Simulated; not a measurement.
**YbO (WC type): how the settings move a single-point run**

Aim: see which settings change the result for YbO (WC type), by how much, and at what cost.

Method: reference: DFT PBEsol, scalar-relativistic, plane waves, PAW.

## (1) The system as given

The structure is hexagonal, space group P-6m2 (No. 187). Conventional cell: a = 3.248 Å, b = 3.248 Å, c = 2.985 Å, α = 90.00°, β = 90.00°, γ = 120.00°. Yb (site symmetry -6m2) has 6 O at 2.40 Å as nearest neighbours. O (site symmetry -6m2) has 6 Yb at 2.40 Å as nearest neighbours.

Structure file:

```cif
data_structure
_symmetry_space_group_name_H-M 'P-6m2'
_symmetry_Int_Tables_number 187
_cell_length_a 3.2480
_cell_length_b 3.2480
_cell_length_c 2.9848
_cell_angle_alpha 90.000
_cell_angle_beta 90.000
_cell_angle_gamma 120.000
_cell_volume 27.27
loop_
_atom_site_label
_atom_site_type_symbol
_atom_site_symmetry_multiplicity
_atom_site_Wyckoff_symbol
_atom_site_fract_x
_atom_site_fract_y
_atom_site_fract_z
_atom_site_occupancy
Yb1 Yb 1 a 0.00000 0.00000 0.00000 1
O1 O 1 f 0.66667 0.33333 0.50000 1
```

## (2) The reference run

input.yaml

```yaml
crystal:
  lattice:
    - [3.2480032795, 0.0, 0.0]
    - [-1.6240016397, 2.8128533516, 0.0]
    - [0.0, 0.0, 2.9847533672]
  atoms:
    - { symbol: Yb, position: [0.0, 0.0, 0.0] }
    - { symbol: O, position: [0.6666666667, 0.3333333333, 0.5] }
basis:
  ecutwfc: 420
  ecutrho_ratio: 4
kpoints:
  mp_grid: { grid: [12, 12, 10] }
  band_path:
    path:
      - [[0.0, 0.0, 0.0], [0.5, 0.0, 0.0], [0.33333333, 0.33333333, 0.0], [0.0, 0.0, 0.0], [0.0, 0.0, 0.5], [0.5, 0.0, 0.5], [0.33333333, 0.33333333, 0.5], [0.0, 0.0, 0.5]]
      - [[0.5, 0.0, 0.5], [0.5, 0.0, 0.0]]
      - [[0.33333333, 0.33333333, 0.5], [0.33333333, 0.33333333, 0.0]]
    npoints: 14
hamiltonian:
  xc: pbesol
scf:
  occupations: { method: gaussian, width: 0.05 }
  n_extra_bands: 12
output:
  forces: true
  stress: true
  eigenvalues: true
  populations: true
  hubbard: { sites: [{ species: Yb, l: f }] }
  dos: { projected: true, de: 0.02, nscf_kmesh: { grid: [18, 18, 15] } }
  bader: false
  write_density: true
  write_potential: true
  elf: true
  volumetric_format: npy
```

On the command line:

```console
dft run input.yaml --threads 4 --pin off --max-ram 4096MiB --backend cpu --events-out ev --progress --plain --runs-dir out
```

The main lines of its log:

```text
[...]
Basis set: ecut = 420 eV, 549 PW (Γ), exchange–correlation on 48×48×40 points (8 copies of the dense FFT grid, shifted against one another)
[...]
k-points: 114 of 1440 (time reversal used)
[...]
SCF iter   1: F=—  HF=-14240.234629 eV  |F-HF|=—  |Δ(HF+E_count)|=         —  Δρ=1.81e-2  dr2=7.60e-2  ethr=1.77e-3  ⟨swp⟩=6.3  Hψ=17005  notcnv=0  defer=128
preconditioner: auto → none  [metal: Δε(μ)=0.043 eV  Ē_g=19.601 eV  σ=0.050 eV  W_gap=0.40  n_scr=8 (ndim 8)  ℏωp=37.6 eV  f_vac=0.003  D(μ)=1.02/eV (n_scr^D=8)  sad-step TF]
SCF iter   2: F=—  HF=-14240.219966 eV  |F-HF|=—  |Δ(HF+E_count)|=   1.47e-2  Δρ=1.12e-2  dr2=3.26e-2  ethr=2.53e-4  ⟨swp⟩=2.2  Hψ=5588  notcnv=0  defer=543
[...]
SCF iter   6: F=—  HF=-14240.212133 eV  |F-HF|=—  |Δ(HF+E_count)|=   3.37e-7  Δρ=2.04e-5  dr2=4.05e-8  ethr=3.33e-10  ⟨swp⟩=16.0  Hψ=30373  notcnv=0
SCF iter   7: F=-14240.212133 eV  HF=-14240.212133 eV  |F-HF|=1.65e-9  |Δ(HF+E_count)|=   5.09e-8  Δρ=4.69e-6  dr2=2.92e-9  ethr=1.35e-10  ⟨swp⟩=10.3  Hψ=19085  notcnv=0
[...]
SCF converged after 7 iterations
Free energy (F): -14240.212133 eV
[...]
E sigma→0 (E₀):  -14240.211485 eV
[...]
Fermi energy:    17.373732 eV
[...]
  P = ⅓ Tr σ = -0.0008 GPa (-0.008 kbar)
[...]
```

It took 15 s on 4 threads of an Arm CPU, shared host; peak memory 0.48 GiB.

## (3) Changing settings: basis.precision f64, mp_grid.grid [8, 8, 7], mixing.algorithm broyden, mixing.beta 0.3, mixing.ndim 2, eigensolver.kind davidson

input.yaml

```yaml
crystal:
  lattice:
    - [3.248003279487, -2.886746143997e-11, 0.0]
    - [-1.624001639719, 2.812853351626, 0.0]
    - [0.0, 0.0, 2.9847533672]
  atoms:
    - { symbol: Yb, position: [-3.700743415525e-17, 0.0, 0.0] }
    - { symbol: O, position: [0.6666666666667, 0.3333333333333, 0.5] }
basis:
  ecutwfc: 420
  ecutrho_ratio: 4
  precision: f64
kpoints:
  mp_grid: { grid: [8, 8, 7] }
hamiltonian:
  xc: pbesol
scf:
  occupations: { method: gaussian, width: 0.05 }
  mixing: { algorithm: broyden, beta: 0.3, ndim: 2 }
  eigensolver: { kind: davidson }
output:
  forces: true
  stress: true
```

On the command line:

```console
dft run input.yaml --threads 4 --pin off --max-ram 4096MiB --backend cpu --events-out ev --progress --plain --runs-dir out
```

Output, cut to the lines that bear on the results:

```text
Warning: RAYON_NUM_THREADS=4 ignored (pool sized by the plan → 4); use --threads N
[...]
Pseudopotentials: kind: paw
Pseudopotential: Yb, paw, valence charge 24, recommended cutoff 420 eV (normal), Yb.paw
Pseudopotential: O, paw, valence charge 6, recommended cutoff 420 eV (normal), O.paw
Functional definition: PBEsol
[...]
Crystal: 2 atoms, lattice volume = 27.269 Å³
Basis set: ecut = 420 eV, 549 PW (Γ), exchange–correlation on 48×48×40 points (8 copies of the dense FFT grid, shifted against one another)
Bands: 19, of which v1, the nominal top of the filled ones, is band 15 counted from 1 (14 counted from 0)
Symmetry: 12 space group operations
Space group: P-6m2 (ITA 187), of the structure as read, at distance tolerance 3.0e-5 Å
k-points: 40 of 448 (time reversal used)
[...]
SCF iter   1: F=—  HF=-14240.230248 eV  |F-HF|=—  |Δ(HF+E_count)|=         —  Δρ=1.80e-2  dr2=7.45e-2  ethr=1.77e-3  ⟨swp⟩=5.1  Hψ=3285  notcnv=0
[...]
SCF iter  15: F=-14240.211335 eV  HF=-14240.211335 eV  |F-HF|=6.16e-9  |Δ(HF+E_count)|=   4.87e-8  Δρ=1.42e-5  dr2=2.86e-8  ethr=1.21e-9  ⟨swp⟩=2.6  Hψ=1389  notcnv=0
[...]
SCF converged after 15 iterations
Stability not checked: this state was not tested for a lower state beside it, because the mixer in use, unlike msr1, does not test its closes by its own steps (another_mixer; see scf.mixing.algorithm and scf.lower_state_search)
Free energy (F): -14240.211335 eV
[...]
E sigma→0 (E₀):  -14240.210288 eV
Entropy (-TS):   -0.002093 eV (-1.047 meV/atom)
Fermi energy:    17.354408 eV
[...]
--- Forces (eV/Å), atoms counted from 1 ---
  atom   1  Yb     0.00000000    -0.00000000     0.00000000
  atom   2  O      0.00000000    -0.00000000     0.00000000
[...]
--- Stress (GPa, compression-positive) ---
       -0.075251       0.000000       0.000000
        0.000000      -0.075251       0.000000
        0.000000       0.000000       0.167594
  P = ⅓ Tr σ = 0.0057 GPa (0.057 kbar)
```

Wall time 2.1 s (4 threads of an Arm CPU, shared host); peak memory 0.36 GiB.

Changing the arithmetic precision, k-point mesh, mixing and solver hardly moves the energy: +0.4 meV/atom.

## (4) Variant: xc lda, preconditioner none

input.yaml

```yaml
crystal:
  lattice:
    - [3.248003279487, -2.886746143997e-11, 0.0]
    - [-1.624001639719, 2.812853351626, 0.0]
    - [0.0, 0.0, 2.9847533672]
  atoms:
    - { symbol: Yb, position: [-3.700743415525e-17, 0.0, 0.0] }
    - { symbol: O, position: [0.6666666666667, 0.3333333333333, 0.5] }
basis:
  ecutwfc: 420
  ecutrho_ratio: 4
kpoints:
  mp_grid: { grid: [12, 12, 10] }
hamiltonian:
  xc: lda
scf:
  occupations: { method: gaussian, width: 0.05 }
  mixing: { preconditioner: none }
output:
  forces: true
  stress: true
  write_density: true
  write_potential: true
  elf: true
  volumetric_format: npy
```

On the command line:

```console
dft run input.yaml --threads 4 --pin off --max-ram 4096MiB --backend cpu --events-out ev --progress --plain --runs-dir out
```

Output, cut to the lines that bear on the results:

```text
Warning: RAYON_NUM_THREADS=4 ignored (pool sized by the plan → 4); use --threads N
[...]
[... 3 set-up lines as earlier in the session ...]
Functional definition: SPW92
[...]
Crystal: 2 atoms, lattice volume = 27.269 Å³
Basis set: ecut = 420 eV, 549 PW (Γ)
Bands: 19, of which v1, the nominal top of the filled ones, is band 15 counted from 1 (14 counted from 0)
[... 2 set-up lines as earlier in the session ...]
k-points: 114 of 1440 (time reversal used)
[...]
SCF iter   1: F=—  HF=-14119.058422 eV  |F-HF|=—  |Δ(HF+E_count)|=         —  Δρ=1.83e-2  dr2=8.74e-2  ethr=1.77e-3  ⟨swp⟩=6.0  Hψ=11921  notcnv=0
[...]
SCF iter   8: F=-14119.033471 eV  HF=-14119.033471 eV  |F-HF|=4.91e-8  |Δ(HF+E_count)|=   5.24e-9  Δρ=1.44e-5  dr2=4.27e-8  ethr=3.33e-10  ⟨swp⟩=13.0  Hψ=20701  notcnv=0
[...]
SCF converged after 8 iterations
Free energy (F): -14119.033471 eV
[...]
E sigma→0 (E₀):  -14119.032804 eV
Entropy (-TS):   -0.001333 eV (-0.666 meV/atom)
Fermi energy:    17.098415 eV
[...]
--- Forces (eV/Å), atoms counted from 1 ---
  atom   1  Yb     0.00000000    -0.00000000     0.00000000
  atom   2  O      0.00000000    -0.00000000     0.00000000
[...]
--- Stress (GPa, compression-positive) ---
       -5.034375       0.000000       0.000000
        0.000000      -5.034375       0.000000
        0.000000       0.000000      -6.014270
  P = ⅓ Tr σ = -5.3610 GPa (-53.610 kbar)
--- Band table (eV; the first three rows and the last of 114) ---
  k-point 0: bands = ["-34.3699", "-6.4304", "-6.4304", "-6.1989", "-2.3627", "12.4434", "12.4434", "13.2747", "15.8258", "16.6461", "16.8064", "16.8064", "16.8403", "16.8403", "16.8705", "17.0844", "17.9020", "22.3057", "22.3057"]
[...]
```

It took 4.6 s on 4 threads of an Arm CPU, shared host; peak memory 0.44 GiB.

A change of functional puts the total energy on another scale; the pressure goes from 0.0 to -5.4 GPa. At this fixed cell a lower pressure means that this functional prefers a smaller volume than the reference, the usual overbinding of LDA.

## (5) Again, with ecutwfc 22.0 Ry, mixing.algorithm msr1, mixing.beta 0.9, mixing.ndim 16

input.yaml

```yaml
crystal:
  lattice:
    - [3.248003279487, -2.886746143997e-11, 0.0]
    - [-1.624001639719, 2.812853351626, 0.0]
    - [0.0, 0.0, 2.9847533672]
  atoms:
    - { symbol: Yb, position: [-3.700743415525e-17, 0.0, 0.0] }
    - { symbol: O, position: [0.6666666666667, 0.3333333333333, 0.5] }
basis:
  ecutwfc: "22.0 Ry"
  ecutrho_ratio: 4
kpoints:
  mp_grid: { grid: [12, 12, 10] }
hamiltonian:
  xc: pbesol
scf:
  occupations: { method: gaussian, width: 0.05 }
  mixing: { algorithm: msr1, beta: 0.9, ndim: 16 }
output:
  forces: true
  stress: true
```

On the command line:

```console
dft run input.yaml --threads 4 --pin off --max-ram 4096MiB --backend cpu --events-out ev --progress --plain --runs-dir out
```

Output, cut to the lines that bear on the results:

```text
Warning: basis.ecutwfc = 299.325248705868 eV is below the records' recommended 420 eV, and the density's cutoff is lower with it unless basis.ecutrho_ratio is high enough to keep the records' density cutoff: compare with a run at a higher cutoff
Warning: basis.ecutrho_ratio = 4 (ecutrho = 1197.300994823472 eV) is below the records' recommended 1680 eV
Warning: RAYON_NUM_THREADS=4 ignored (pool sized by the plan → 4); use --threads N
[...]
[... 4 set-up lines as earlier in the session ...]
[...]
Crystal: 2 atoms, lattice volume = 27.269 Å³
Basis set: ecut = 299.325248705868 eV, 327 PW (Γ), exchange–correlation on 40×40×36 points (8 copies of the dense FFT grid, shifted against one another)
Bands: 19, of which v1, the nominal top of the filled ones, is band 15 counted from 1 (14 counted from 0)
[... 2 set-up lines as earlier in the session ...]
k-points: 114 of 1440 (time reversal used)
[...]
SCF iter   1: F=—  HF=-14239.711209 eV  |F-HF|=—  |Δ(HF+E_count)|=         —  Δρ=3.11e-2  dr2=1.60e-1  ethr=1.77e-3  ⟨swp⟩=4.6  Hψ=8868  notcnv=0
[...]
SCF iter  10: F=-14239.664797 eV  HF=-14239.664797 eV  |F-HF|=9.98e-8  |Δ(HF+E_count)|=   2.31e-7  Δρ=2.17e-5  dr2=9.36e-8  ethr=3.33e-10  ⟨swp⟩=3.6  Hψ=8988  notcnv=0
[...]
SCF converged after 10 iterations
Free energy (F): -14239.664797 eV
[...]
E sigma→0 (E₀):  -14239.664262 eV
Entropy (-TS):   -0.001070 eV (-0.535 meV/atom)
Fermi energy:    17.334303 eV
[...]
--- Forces (eV/Å), atoms counted from 1 ---
  atom   1  Yb     0.00000000    -0.00000000     0.00000000
  atom   2  O      0.00000000    -0.00000000     0.00000000
[...]
--- Stress (GPa, compression-positive) ---
        0.259716       0.000000       0.000000
        0.000000       0.259716       0.000000
        0.000000       0.000000      -0.048726
  P = ⅓ Tr σ = 0.1569 GPa (1.569 kbar)
```

Run time: 2.3 s. Hardware: 4 threads of an Arm CPU, shared host; peak memory 0.39 GiB.

Changing the cutoff and mixing moves the energy by +273.7 meV/atom. Fewer plane waves, higher energy: the whole shift is basis error. The log warns that the cutoff is under what these potentials recommend, so the shift is basis error. The variant is not converged in its settings.

## (6) Changing settings: mp_grid.grid [18, 18, 15]

input.yaml

```yaml
crystal:
  lattice:
    - [3.248003279487, -2.886746143997e-11, 0.0]
    - [-1.624001639719, 2.812853351626, 0.0]
    - [0.0, 0.0, 2.9847533672]
  atoms:
    - { symbol: Yb, position: [-3.700743415525e-17, 0.0, 0.0] }
    - { symbol: O, position: [0.6666666666667, 0.3333333333333, 0.5] }
basis:
  ecutwfc: 420
  ecutrho_ratio: 4
kpoints:
  mp_grid: { grid: [18, 18, 15] }
hamiltonian:
  xc: pbesol
scf:
  occupations: { method: gaussian, width: 0.05 }
output:
  forces: true
  stress: true
```

On the command line:

```console
dft run input.yaml --threads 4 --pin off --max-ram 4096MiB --backend cpu --events-out ev --progress --plain --runs-dir out
```

Output, cut to the lines that bear on the results:

```text
Warning: RAYON_NUM_THREADS=4 ignored (pool sized by the plan → 4); use --threads N
[...]
[... 4 set-up lines as earlier in the session ...]
[...]
Crystal: 2 atoms, lattice volume = 27.269 Å³
Basis set: ecut = 420 eV, 549 PW (Γ), exchange–correlation on 48×48×40 points (8 copies of the dense FFT grid, shifted against one another)
Bands: 19, of which v1, the nominal top of the filled ones, is band 15 counted from 1 (14 counted from 0)
[... 2 set-up lines as earlier in the session ...]
k-points: 296 of 4860 (time reversal used)
[...]
SCF iter   1: F=—  HF=-14240.235080 eV  |F-HF|=—  |Δ(HF+E_count)|=         —  Δρ=1.81e-2  dr2=7.60e-2  ethr=1.77e-3  ⟨swp⟩=6.0  Hψ=31193  notcnv=0
[...]
SCF iter   6: F=-14240.212565 eV  HF=-14240.212565 eV  |F-HF|=4.00e-8  |Δ(HF+E_count)|=   1.62e-7  Δρ=1.34e-5  dr2=2.52e-8  ethr=3.33e-10  ⟨swp⟩=6.8  Hψ=29972  notcnv=0
[...]
SCF converged after 6 iterations
Free energy (F): -14240.212565 eV
[...]
E sigma→0 (E₀):  -14240.212110 eV
Entropy (-TS):   -0.000910 eV (-0.455 meV/atom)
Fermi energy:    17.377700 eV
[...]
--- Forces (eV/Å), atoms counted from 1 ---
  atom   1  Yb     0.00000000    -0.00000000     0.00000000
  atom   2  O      0.00000000    -0.00000000     0.00000000
[...]
--- Stress (GPa, compression-positive) ---
        0.008952       0.000000       0.000000
        0.000000       0.008952       0.000000
        0.000000       0.000000      -0.036706
  P = ⅓ Tr σ = -0.0063 GPa (-0.063 kbar)
```

Run time: 6.4 s. Hardware: 4 threads of an Arm CPU, shared host; peak memory 0.53 GiB.

Changing the k-point mesh hardly moves the energy: -0.2 meV/atom.

## (7) Changing settings: xc lda, n_extra_bands 2

input.yaml

```yaml
crystal:
  lattice:
    - [3.248003279487, -2.886746143997e-11, 0.0]
    - [-1.624001639719, 2.812853351626, 0.0]
    - [0.0, 0.0, 2.9847533672]
  atoms:
    - { symbol: Yb, position: [-3.700743415525e-17, 0.0, 0.0] }
    - { symbol: O, position: [0.6666666666667, 0.3333333333333, 0.5] }
basis:
  ecutwfc: 420
  ecutrho_ratio: 4
kpoints:
  mp_grid: { grid: [12, 12, 10] }
hamiltonian:
  xc: lda
scf:
  occupations: { method: gaussian, width: 0.05 }
  n_extra_bands: 2
output:
  forces: true
  stress: true
  write_density: true
  write_potential: true
  elf: true
  volumetric_format: npy
```

On the command line:

```console
dft run input.yaml --threads 4 --pin off --max-ram 4096MiB --backend cpu --events-out ev --progress --plain --runs-dir out
```

Output, cut to the lines that bear on the results:

```text
Warning: RAYON_NUM_THREADS=4 ignored (pool sized by the plan → 4); use --threads N
scf.n_extra_bands = 2 over 15 filled bands (N_el = 30.0): the run solves 17 bands
[...]
[... 4 set-up lines as earlier in the session ...]
[...]
Crystal: 2 atoms, lattice volume = 27.269 Å³
Basis set: ecut = 420 eV, 549 PW (Γ)
Bands: 17, of which v1, the nominal top of the filled ones, is band 15 counted from 1 (14 counted from 0)
[... 2 set-up lines as earlier in the session ...]
k-points: 114 of 1440 (time reversal used)
[...]
SCF iter   1: F=—  HF=-14119.058329 eV  |F-HF|=—  |Δ(HF+E_count)|=         —  Δρ=1.83e-2  dr2=8.73e-2  ethr=1.77e-3  ⟨swp⟩=5.7  Hψ=10277  notcnv=0
[...]
SCF iter   6: F=-14119.033470 eV  HF=-14119.033471 eV  |F-HF|=8.76e-8  |Δ(HF+E_count)|=   2.60e-8  Δρ=2.35e-5  dr2=5.16e-8  ethr=3.33e-10  ⟨swp⟩=14.0  Hψ=23101  notcnv=0
[...]
SCF converged after 6 iterations
Free energy (F): -14119.033470 eV
[...]
E sigma→0 (E₀):  -14119.032804 eV
Entropy (-TS):   -0.001333 eV (-0.666 meV/atom)
Fermi energy:    17.098494 eV
[...]
--- Forces (eV/Å), atoms counted from 1 ---
  atom   1  Yb     0.00000000     0.00000000     0.00000000
  atom   2  O      0.00000000     0.00000000     0.00000000
[...]
--- Stress (GPa, compression-positive) ---
       -5.035246       0.000000       0.000000
        0.000000      -5.035246       0.000000
        0.000000       0.000000      -6.015037
  P = ⅓ Tr σ = -5.3618 GPa (-53.618 kbar)
--- Band table (eV; the first three rows and the last of 114) ---
  k-point 0: bands = ["-34.3698", "-6.4303", "-6.4303", "-6.1988", "-2.3627", "12.4433", "12.4433", "13.2747", "15.8258", "16.6461", "16.8065", "16.8065", "16.8404", "16.8404", "16.8705", "17.0845", "17.9020"]
[...]
```

Run time: 4 s. Hardware: 4 threads of an Arm CPU, shared host; peak memory 0.44 GiB.

Total energies don't compare across a change of functional; the pressure goes from 0.0 to -5.4 GPa. At this fixed cell a lower pressure means that this functional prefers a smaller volume than the reference, the usual overbinding of LDA.

## (8) All runs together

```
                                                                                                                                run     ending    energy change  pressure (GPa)  gap (eV)  force (eV/Å)  cycles               time
                                                                                                                          reference  converged                0             0.0      0.00          0.00       7  15 s (other work)
1: basis.precision f64, mp_grid.grid [8, 8, 7], mixing.algorithm broyden, mixing.beta 0.3, mixing.ndim 2, eigensolver.kind davidson  converged    +0.4 meV/atom             0.0      0.01          0.00      15              2.1 s
                                                                                                     2: xc lda, preconditioner none  converged   not comparable            -5.4      0.00          0.00       8              4.6 s
                                                         3: ecutwfc 22.0 Ry, mixing.algorithm msr1, mixing.beta 0.9, mixing.ndim 16  converged  +273.7 meV/atom             0.2      0.00          0.00      10              2.3 s
                                                                                                       4: mp_grid.grid [18, 18, 15]  converged    -0.2 meV/atom             0.0      0.00          0.00       6              6.4 s
                                                                                                         5: xc lda, n_extra_bands 2  converged   not comparable            -5.4      0.00          0.00       6                4 s
```

Times don't compare one to one where runs were asked for different outputs or read a saved state (see the inputs); cycles count all SCF loops of a run, searches for a lower state included, where those made up much of it.

Residual by cycle in the longest SCF loop of each run; runs are numbered as in the table. The quantity is the density residual dr2, in eV.

```
cycle  reference    run 1    run 2    run 3   run 4   run 5
    1      0.076   0.0745   0.0874     0.16   0.076  0.0873
    2     0.0326   0.0225     0.13     0.54  0.0225  0.0187
    4     8.2e-5  0.00165  0.00185   0.0196  2.9e-5  2.4e-5
    5     2.7e-6   0.0011   5.2e-5   0.0108  7.6e-7  3.9e-7
    6     4.0e-8   2.0e-4   2.1e-6  0.00406  2.5e-8  5.2e-8
    7     2.9e-9   1.3e-4   2.7e-7   7.4e-4       -       -
    9          -   3.4e-5        -   3.0e-6       -       -
   10          -   2.5e-5        -   9.4e-8       -       -
   11          -   4.6e-6        -        -       -       -
   12          -   1.7e-6        -        -       -       -
   14          -   3.6e-7        -        -       -       -
   15          -   2.9e-8        -        -       -       -
```

Among the runs that keep the physical model, «ecutwfc 22.0 Ry, mixing.algorithm msr1, mixing.beta 0.9, mixing.ndim 16» moves the energy most (+273.7 meV/atom) and «mp_grid.grid [18, 18, 15]» least (-0.2 meV/atom). The pressure spans -5.4 to 0.0 GPa over the reference and the variants of the same charge on sound settings (3 of 5 variants). Of the variants on the same hardware and with the same outputs the dearest is «mp_grid.grid [18, 18, 15]» (6.4 s), the cheapest «basis.precision f64, mp_grid.grid [8, 8, 7], mixing.algorithm broyden, mixing.beta 0.3, mixing.ndim 2, eigensolver.kind davidson» (2.1 s), on a shared host. The sound run has no spin polarisation; with Yb present, a magnetic state may lie lower.
